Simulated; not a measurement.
# BeB: a trial structure relaxed, part 3 of 3

Where does this trial cell of BeB go when cell and atoms are let free?

DFT PBE, scalar-relativistic, plane waves, PAW. The steps go on from the part before.

## (5) Relaxation on the finer mesh

The end of the coarse run is made exact in the group found at a tolerance of 0.06 Å and reduced to its primitive cell.

Contents of input.yaml:

```yaml
crystal:
  lattice:
    - [1.1480402747, 0.6628213616, 3.352627469]
    - [-1.1480402747, 0.6628213616, 3.352627469]
    - [0.0, -1.3256427233, 3.352627469]
  atoms:
    - { symbol: Be, position: [0.0314280597, 0.0314280597, 0.0314280597] }
    - { symbol: B, position: [0.2185719403, 0.2185719403, 0.2185719403] }
basis:
  ecutwfc: 420
kpoints:
  mp_grid: { grid: [30, 30, 30] }
hamiltonian:
  xc: pbe
scf:
  occupations: { method: gaussian, width: 0.1 }
output:
  forces: true
  stress: true
  eigenvalues: true
relax:
  adjacent_minimum: "off"
  f_tol: 0.01
  max_steps: 80
  cell: { stress_tol: 0.05 }
```

Started as:

```
dft run input.yaml --threads 1 --pin off --max-ram 2560MiB --backend cpu --events-out ev --progress --plain --runs-dir out
```

Output:

```text
Warning: RAYON_NUM_THREADS=1 ignored (pool sized by the plan → 1); use --threads N
basis.fft_grid_basis auto: the FFT boxes are laid along the combinations [[1, 0, -1], [0, 1, -1], [0, 0, 1]] of the cell's own vectors, 2.296, 2.296 and 3.605 Å long. The dense box has 16×16×25 points. Along the cell's own vectors, as sized, it would have 25×25×25, 2.44 times as many. Of the 6 symmetry operations that the crystal satisfies within crystal.symmetry.tolerance (time reversal apart; of a slab, those that keep its plane) the dense box along the cell's own vectors carries 6, and the one as laid loses 4 of those. basis.fft_grid_basis: typed keeps the cell's own vectors: state it where this run's energies or levels are differenced outside the engine with another run's, or held beside a run that keeps those vectors.
Engine: dft, x86_64-unknown-linux-gnu
Pseudopotentials: kind: paw
Pseudopotential: Be, paw, valence charge 2, recommended cutoff 420 eV (normal), Be.paw
Pseudopotential: B, paw, valence charge 3, recommended cutoff 420 eV (normal), B.paw
Functional definition: PBE
  parameter kappa = 0.804
  parameter beta = 0.06672455060314922
  exchange = pbe_x(kappa = kappa, mu = beta*pi^2/3)
  correlation = pbe_c(beta = beta)
Crystal: 2 atoms, lattice volume = 15.307 Å³
Basis set: ecut = 420 eV, 299 PW (Γ), FFT grids on a1−a3, a2−a3, a3, exchange–correlation on 32×32×50 points (8 copies of the dense FFT grid, shifted against one another)
Bands: 7, of which v1, the nominal top of the filled ones, is band 3 counted from 1 (2 counted from 0)
Symmetry: 6 space group operations
Space group: R3m (ITA 160), of the structure as read, at distance tolerance 2.5e-5 Å
k-points: 2496 of 27000 (time reversal used)
Non-local potential: Be, projectors of the file, l = 0: 2, l = 1: 2, l = 2: 1
Non-local potential: B, projectors of the file, l = 0: 2, l = 1: 2, l = 2: 1
PAW form: soft (Blöchl's): semilocal exchange-correlation on the pseudo side does not see the compensation charge
PAW one-centre angular grid: Be, 110 points (default); XC on 64 Gauss nodes
PAW one-centre angular grid: B, 110 points (default); XC on 64 Gauss nodes
Initial density: superposition of atomic densities (neutral atoms: chi_scale 0, normalization atom), corrected by the library's trained network
Initial wavefunctions: pseudopotential atomic-orbital guess
Functional: x = pbe(κ = 0.804, μ = 0.2195149727645171), c = pbe(β = 0.06672455060314922)
SCF iter   1: F=—  HF=-247.024371 eV  |F-HF|=—  |Δ(HF+E_count)|=         —  Δρ=5.43e-3  dr2=4.99e-3  ethr=1.77e-3  ⟨swp⟩=5.2  Hψ=136893  notcnv=0
preconditioner: auto → none  [metal: Δε(μ)=0.002 eV  Ē_g=13.717 eV  σ=0.100 eV  W_gap=0.01  n_scr=2 (ndim 8)  ℏωp=21.2 eV  f_vac=0.000  D(μ)=0.48/eV (n_scr^D=2)  sad-step TF]
SCF iter   2: F=—  HF=-247.023413 eV  |F-HF|=—  |Δ(HF+E_count)|=   9.57e-4  Δρ=2.72e-3  dr2=1.23e-3  ethr=9.98e-5  ⟨swp⟩=1.0  Hψ=37440  notcnv=0
SCF iter   3: F=—  HF=-247.023073 eV  |F-HF|=—  |Δ(HF+E_count)|=   3.40e-4  Δρ=1.60e-4  dr2=5.11e-6  ethr=2.45e-5  ⟨swp⟩=1.8  Hψ=19568  notcnv=0
SCF iter   4: F=—  HF=-247.023072 eV  |F-HF|=—  |Δ(HF+E_count)|=   1.12e-6  Δρ=9.21e-5  dr2=2.89e-6  ethr=1.02e-7  ⟨swp⟩=2.1  Hψ=20869  notcnv=0
iter 5 did not close the SCF: its close was put off for the readings that it lacked (scf_convergence_deferred on its scf_iter line)
SCF iter   5: F=-247.023071 eV  HF=-247.023071 eV  |F-HF|=1.71e-8  |Δ(HF+E_count)|=   9.85e-7  Δρ=1.42e-5  dr2=3.08e-8  ethr=5.78e-8  ⟨swp⟩=1.9  Hψ=19946  notcnv=0
SCF iter   6: F=-247.023071 eV  HF=-247.023071 eV  |F-HF|=2.83e-10  |Δ(HF+E_count)|=   6.60e-9  Δρ=2.23e-6  dr2=6.55e-10  ethr=6.15e-10  ⟨swp⟩=3.4  Hψ=65947  notcnv=0
SCF 1 converged in 6 iterations: F = -247.023071 eV  dr2 = 6.55e-10
relax step   1: F+E_penalty+E_count = -247.02307099 eV  Δ(F+E_penalty+E_count) = +0.000e0 eV  max|allowed force component| = 1.061e-2 eV/Å  Δτ_max = 0.0000 Å  P = +0.364 GPa  Ω = 15.307 Å³  (6 SCF iters, dr2 threshold 1.00e-7 eV, accepted)
Crystal: 2 atoms, lattice volume = 15.326 Å³
Initial density: handed on by an earlier stage of this run
Initial wavefunctions: those handed on with the density
iter 1 solved again at ethr=5.55e-8 eV; its pass at ethr=3.10e-3 eV (dr2=2.78e-6 eV) is discarded
SCF iter   1: F=—  HF=-247.023088 eV  |F-HF|=—  |Δ(HF+E_count)|=         —  Δρ=9.97e-5  dr2=2.79e-6  ethr=5.55e-8  ⟨swp⟩=1.0  Hψ=145375  notcnv=0
preconditioner: auto → none  [metal: Δε(μ)=0.003 eV  Ē_g=13.700 eV  σ=0.100 eV  W_gap=0.02  n_scr=2 (ndim 8)  ℏωp=21.2 eV  f_vac=0.000  D(μ)=0.49/eV (n_scr^D=2)]
SCF iter   2: F=-247.023086 eV  HF=-247.023086 eV  |F-HF|=8.54e-8  |Δ(HF+E_count)|=   2.19e-6  Δρ=3.49e-5  dr2=1.44e-7  ethr=4.00e-9  ⟨swp⟩=2.7  Hψ=54810  notcnv=0
SCF 2 converged in 2 iterations: F = -247.023086 eV  dr2 = 1.44e-7
relax step   2: F+E_penalty+E_count = -247.02308572 eV  Δ(F+E_penalty+E_count) = -1.473e-5 eV  max|allowed force component| = 7.654e-3 eV/Å  Δτ_max = 0.0001 Å  P = +0.184 GPa  Ω = 15.326 Å³  energy of the carried Pulay correction = -1.993e-5 eV  (2 SCF iters, dr2 threshold 2.00e-7 eV, accepted)
Crystal: 2 atoms, lattice volume = 15.349 Å³
iter 1 solved again at ethr=1.62e-7 eV; its pass at ethr=3.10e-3 eV (dr2=8.09e-6 eV) is discarded
SCF iter   1: F=—  HF=-247.023081 eV  |F-HF|=—  |Δ(HF+E_count)|=         —  Δρ=1.71e-4  dr2=8.12e-6  ethr=1.62e-7  ⟨swp⟩=1.0  Hψ=145385  notcnv=0
preconditioner: auto → none  [metal: Δε(μ)=0.003 eV  Ē_g=13.685 eV  σ=0.100 eV  W_gap=0.02  n_scr=2 (ndim 8)  ℏωp=21.2 eV  f_vac=0.000  D(μ)=0.49/eV (n_scr^D=2)]
SCF iter   2: F=—  HF=-247.023077 eV  |F-HF|=—  |Δ(HF+E_count)|=   3.82e-6  Δρ=4.47e-5  dr2=2.38e-7  ethr=1.62e-7  ⟨swp⟩=1.9  Hψ=21532  notcnv=0
SCF iter   3: F=-247.023077 eV  HF=-247.023077 eV  |F-HF|=2.24e-8  |Δ(HF+E_count)|=   9.96e-8  Δρ=2.00e-5  dr2=3.12e-8  ethr=2.10e-9  ⟨swp⟩=4.6  Hψ=70032  notcnv=0
SCF 3 converged in 3 iterations: F = -247.023077 eV  dr2 = 3.12e-8
relax step   3: F+E_penalty+E_count = -247.02307673 eV  Δ(F+E_penalty+E_count) = +8.987e-6 eV  max|allowed force component| = 5.771e-4 eV/Å  Δτ_max = 0.0002 Å  P = +0.003 GPa  Ω = 15.349 Å³  energy of the carried Pulay correction = -4.342e-5 eV  (3 SCF iters, dr2 threshold 1.05e-7 eV, accepted)
Initial wavefunctions: pseudopotential atomic-orbital guess (no wavefunctions were taken with the density)
iter 1 solved again at ethr=5.26e-8 eV; its pass at ethr=3.10e-3 eV (dr2=2.63e-6 eV) is discarded
SCF iter   1: F=—  HF=-247.023122 eV  |F-HF|=—  |Δ(HF+E_count)|=         —  Δρ=2.27e-5  dr2=3.33e-8  ethr=5.26e-8  ⟨swp⟩=2.8  Hψ=183041  notcnv=0
preconditioner: auto → none  [metal: Δε(μ)=0.004 eV  Ē_g=13.685 eV  σ=0.100 eV  W_gap=0.02  n_scr=2 (ndim 8)  ℏωp=21.2 eV  f_vac=0.000  D(μ)=0.49/eV (n_scr^D=2)]
SCF iter   2: F=—  HF=-247.023121 eV  |F-HF|=—  |Δ(HF+E_count)|=   9.18e-7  Δρ=1.11e-5  dr2=7.63e-9  ethr=6.65e-10  ⟨swp⟩=2.4  Hψ=23561  notcnv=0
SCF iter   3: F=—  HF=-247.023121 eV  |F-HF|=—  |Δ(HF+E_count)|=  4.48e-10  Δρ=3.52e-6  dr2=3.29e-9  ethr=1.53e-10  ⟨swp⟩=2.2  Hψ=23720  notcnv=0
SCF iter   4: F=—  HF=-247.023121 eV  |F-HF|=—  |Δ(HF+E_count)|=   1.03e-9  Δρ=8.54e-7  dr2=9.69e-11  ethr=6.58e-11  ⟨swp⟩=1.4  Hψ=19474  notcnv=0
SCF iter   5: F=-247.023121 eV  HF=-247.023121 eV  |F-HF|=6.82e-13  |Δ(HF+E_count)|=  2.01e-11  Δρ=1.21e-7  dr2=1.87e-12  ethr=1.00e-12  ⟨swp⟩=5.0  Hψ=49521  notcnv=0
SCF 4 converged in 5 iterations: F = -247.023121 eV  dr2 = 1.87e-12
relax step   4: F+E_penalty+E_count = -247.02312127 eV  Δ(F+E_penalty+E_count) = -4.453e-5 eV  max|allowed force component| = 5.423e-4 eV/Å  Δτ_max = 0.0000 Å  P = +0.005 GPa  Ω = 15.349 Å³  stress off target by 2.66e-2 GPa  SCF on the basis re-selected at this cell (its energy is not comparable with the rows above)  (5 SCF iters)
basis re-selected at this cell: Δ(F+E_penalty+E_count) = -4.453e-5 eV, ΔP = +0.002 GPa vs the last step (what re-selecting the basis moved, of the pressure what is left beyond the Pulay correction that the steps carried, after the strain that the cell walked since its last selection, with what the two solves' SCF thresholds leave and, on support functions, any second-order correction that the steps lacked; it is no measure of the basis error at this ecutwfc). This SCF's stress stands 2.66e-2 GPa from its target on what of the cell is left free (relax.cell.stress_tol is 5.00e-2 GPa) and its largest allowed force component is 5.42e-4 eV/Å (relax.f_tol is 1.00e-2 eV/Å): within both
SCF converged after 5 iterations
Free energy (F): -247.023121 eV
Harris-Foulkes:  -247.023121 eV  (|F-HF|=6.82e-13)
Internal energy: -247.020673 eV  (E = F + TS)
E sigma→0 (E₀):  -247.021897 eV
Entropy (-TS):   -0.002448 eV (-1.224 meV/atom)
Fermi energy:    8.603937 eV
--- Per-component energies (eV) ---
  E_band       = 16.030554
  E_kinetic    = 66.041979
  E_local      = -13.357436  (includes V_loc(G=0)·N_el)
  E_nonlocal   = 17.311323
  E_hartree    = 3.928004
  E_xc         = -51.015946
  E_vxc        = -57.792350  (∫ρ·V_xc dr)
  E_paw        = -138.089152  (= ΣΔE_a)
  E_vpaw       = -4.028968  (= ΣTr[D̂ρ^β])
  E_aug_tail   = -0.000003  (compensation charges beyond the density's cutoff)
  E_ewald      = -131.839442
  E_smearing   = -0.002448  (= −TS)
  E_closure    = 0.000000  (closes the sum)
  Σ components = -247.023121   (vs F -247.023121, Δ=0.00e0)
--- Forces (eV/Å), atoms counted from 1 ---
  atom   1  Be     0.00000000    -0.00000000     0.00054149
  atom   2  B     -0.00000000     0.00000000    -0.00054314
  max |Σ_I F_I| component: 1.65e-6 eV/Å
--- Stress (GPa, compression-positive) ---
       -0.006091      -0.000000      -0.000000
       -0.000000      -0.006091      -0.000000
       -0.000000      -0.000000       0.026591
  P = ⅓ Tr σ = 0.0048 GPa (0.048 kbar)
--- Band table (eV; the first three rows and the last of 2496) ---
  k-point 0: bands = ["-4.8824", "3.8561", "9.3745", "19.4812", "19.4812", "25.4036", "25.4036"]
  k-point 1: bands = ["-4.8482", "3.8842", "9.4003", "19.3230", "19.4088", "25.2981", "25.3472"]
  k-point 2: bands = ["-4.7456", "3.9679", "9.4771", "18.8600", "19.2028", "24.9927", "25.1748"]
  k-point 2495: bands = ["-3.6078", "-0.3873", "18.2324", "18.9868", "18.9868", "21.6922", "26.6206"]
--- Relaxed structure (3 steps of the walk, 3 accepted, 1 SCFs on fresh bases) ---
  F+E_penalty+E_count = -247.02312127 eV   max|allowed force component| = 5.423e-4 eV/Å   (the final SCF, on the basis selected at the relaxed cell)
  cell:  # Å, volume = 15.3493 Å³
    - [1.1492262938710474, 0.663506110109567, 3.35495252254796]
    - [-1.1492262938710474, 0.663506110109567, 3.35495252254796]
    - [8.04973542885634e-34, -1.3270122202691688, 3.354952522538064]
  atoms:
    - { symbol: Be, position: [0.03145878592635384, 0.03145878592635384, 0.031458785926353844] }
    - { symbol: B, position: [0.21854121407364613, 0.21854121407364613, 0.21854121407364613] }
```

Run time: 4.4 min. Hardware: 1 thread of Intel Xeon at 2.50GHz (Skylake/Cascade Lake), shared host; peak memory 0.86 GiB.

Step by step:

| step | E - E(step 1) (eV/cell) | largest force component (eV/Å) | pressure (GPa) | volume (Å³) |
| --- | --- | --- | --- | --- |
| 1 | 0.0000 | 0.0106 | 0.36 | 15.31 |
| 2 | 0.0000 | 0.0077 | 0.18 | 15.33 |
| 3 | 0.0000 | 0.0006 | 0.00 | 15.35 |
| 4 | -0.0001 | 0.0005 | 0.00 | 15.35 |

Step 1 is the start. Step 4 repeats the geometry before it on a plane-wave basis chosen anew for that cell, so its energy need not be comparable with the rows above.

Lengths and angles in the start's conventional setting:

|  | before | after | change |
| --- | --- | --- | --- |
| a (Å) | 2.296 | 2.298 | +0.1 % |
| b (Å) | 2.296 | 2.298 | +0.1 % |
| c (Å) | 10.058 | 10.065 | +0.1 % |
| volume (Å³/atom) | 7.65 | 7.67 | +0.3 % |
| shortest distance (Å) | 1.882 | 1.883 | 0.0 % |
| space group (0.01 Å) | R3m | R3m | same |

The run keeps the 6 symmetry operations of the start, so it could not have lowered the symmetry.

## (6) Variant: occupations.method cold, occupations.width 0.005, ecutwfc left out

Contents of input.yaml:

```yaml
crystal:
  lattice:
    - [1.1492262939, 0.6635061101, 3.3549525225]
    - [-1.1492262939, 0.6635061101, 3.3549525225]
    - [0.0, -1.3270122203, 3.3549525225]
  atoms:
    - { symbol: Be, position: [0.0314587859, 0.0314587859, 0.0314587859] }
    - { symbol: B, position: [0.2185412141, 0.2185412141, 0.2185412141] }
kpoints:
  mp_grid: { grid: [30, 30, 30] }
hamiltonian:
  xc: pbe
scf:
  occupations: { method: cold, width: 0.005 }
output:
  forces: true
  eigenvalues: true
  stress: true
```

Started as:

```
dft run input.yaml --threads 1 --pin off --max-ram 2560MiB --backend cpu --events-out ev --progress --plain --runs-dir out
```

Output, shortened:

```text
Warning: RAYON_NUM_THREADS=1 ignored (pool sized by the plan → 1); use --threads N
[...]
[... 4 set-up lines as earlier in the session ...]
[...]
Crystal: 2 atoms, lattice volume = 15.349 Å³
[...]
--- Forces (eV/Å), atoms counted from 1 ---
  atom   1  Be     0.00000000    -0.00000000     0.00852348
  atom   2  B     -0.00000000     0.00000000    -0.00852973
[...]
--- Stress (GPa, compression-positive) ---
        0.006991      -0.000000      -0.000000
       -0.000000       0.006991       0.000000
       -0.000000       0.000000      -0.008502
  P = ⅓ Tr σ = 0.0018 GPa (0.018 kbar)
--- Band table (eV; the first three rows and the last of 2496) ---
  k-point 0: bands = ["-4.8830", "3.8564", "9.3747", "19.4801", "19.4801", "25.4038", "25.4038"]
[...]
```

It took 56 s on 1 thread of Intel Xeon at 2.50GHz (Skylake/Cascade Lake), shared host; peak memory 0.79 GiB.

| run | ending | energy change | pressure (GPa) | gap (eV) | force (eV/Å) | cycles | time |
| --- | --- | --- | --- | --- | --- | --- | --- |
| step 5 | converged | 0 | 0.0 | 0.00 | 0.00 | - | 4.4 min |
| variant | converged | 0.0 meV/atom (σ→0) | 0.0 | 0.00 | 0.01 | 5 | 56 s |

Changing the smearing hardly moves the energy: 0.0 meV/atom.

## (7) What came out

The summary covers parts 1 to 3. Changes of volume or cell count from the first structure of part 1.

| quantity | value |
| --- | --- |
| symmetry at the end (tolerance 0.05 Å) | space group R3m (No. 160) |
| conventional cell | a = 2.298 Å, b = 2.298 Å, c = 10.065 Å, α = 90.00°, β = 90.00°, γ = 120.00° |
| volume | 7.67 Å³/atom |
| energy over the elements | +0.83 eV/atom |
| gap on the mesh | none (metal) |

**Reading.** The space group R3m (No. 160) is kept, and the volume per atom shrinks by 0.8 % from the first guess. The formation energy is positive, so the separate elements lie lower. No finished test with a distortion of lower symmetry is shown, so the end may be a saddle point. Where forces pass 15 eV/Å atoms stand far too close, the PAW spheres overlap strongly and those numbers are rough.
